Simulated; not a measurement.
# C₄H₆Ge: geometry optimisation

Method: RKS B3LYP-D4/def2-SVP; program: unnamed code.

**1. The system as given**

SMILES `C1=[CH][GeH2][CH]=C1`, 11 atoms, charge 0, spin multiplicity 1.

Atoms are counted from 1 here; the program's logs count them from 0.

Bond lengths: C1–C2 1.359 Å, C1–C5 1.484 Å, C1–H6 1.104 Å, C2–Ge3 1.958 Å, C2–H7 1.099 Å, Ge3–C4 1.958 Å, Ge3–H8 1.552 Å, Ge3–H9 1.552 Å, C4–C5 1.359 Å, C4–H10 1.099 Å, C5–H11 1.104 Å. Angles: C2–C1–C5 118.1°, C2–C1–H6 122.8°, C5–C1–H6 119.1°, C1–C2–Ge3 107.0°, C1–C2–H7 123.3°, Ge3–C2–H7 129.8°, C2–Ge3–C4 89.8°, C2–Ge3–H8 114.3°, C2–Ge3–H9 114.3°, C4–Ge3–H8 114.3°, C4–Ge3–H9 114.3°, H8–Ge3–H9 108.9°, Ge3–C4–C5 107.0°, Ge3–C4–H10 129.8°, C5–C4–H10 123.3°, C1–C5–C4 118.1°, C1–C5–H11 119.1°, C4–C5–H11 122.8°.

Geometry (Å):

| atom | x (Å) | y (Å) | z (Å) |
| --- | --- | --- | --- |
| C1 | -1.2470 | 0.0748 | -0.5376 |
| C2 | -1.0724 | -0.6067 | 0.6255 |
| Ge3 | 0.8309 | -0.4978 | 1.0716 |
| C4 | 1.1432 | 0.5609 | -0.5456 |
| C5 | -0.0579 | 0.7010 | -1.1663 |
| H6 | -2.2309 | 0.1794 | -1.0279 |
| H7 | -1.8932 | -1.1024 | 1.1629 |
| H8 | 1.5630 | -1.8661 | 1.0906 |
| H9 | 1.1342 | 0.2529 | 2.3956 |
| H10 | 2.0772 | 0.9890 | -0.9362 |
| H11 | -0.1815 | 1.2577 | -2.1118 |

**2. Relaxation**

The input, input.yaml:

```yaml
crystal:
  periodic: [false, false, false]
  atoms:
    - { symbol: C, position_ang: [-1.247038, 0.074814, -0.537599] }
    - { symbol: C, position_ang: [-1.072436, -0.606693, 0.625485] }
    - { symbol: Ge, position_ang: [0.830912, -0.497765, 1.071553] }
    - { symbol: C, position_ang: [1.143207, 0.560939, -0.545603] }
    - { symbol: C, position_ang: [-0.057943, 0.701031, -1.1663] }
    - { symbol: H, position_ang: [-2.230854, 0.179443, -1.027938] }
    - { symbol: H, position_ang: [-1.893191, -1.102385, 1.162912] }
    - { symbol: H, position_ang: [1.562983, -1.86611, 1.090604] }
    - { symbol: H, position_ang: [1.134246, 0.252935, 2.395588] }
    - { symbol: H, position_ang: [2.077239, 0.988975, -0.936153] }
    - { symbol: H, position_ang: [-0.181524, 1.257717, -2.111848] }
basis:
  gaussian: { orbitals: def2-SVP }
hamiltonian:
  xc: { name: B3LYP }
  dispersion: d4
output:
  forces: true
relax:
  f_tol: 0.003
  max_steps: 120
```

On the command line:

```sh
dft run input.yaml --threads 1 --pin off --max-ram 2560MiB --backend cpu --events-out ev --progress --plain --runs-dir out
```

Q: Estimate wall time and peak memory on 1 thread of Arm Neoverse N1, shared host.

About 70 s, with a peak of 0.31 GiB.
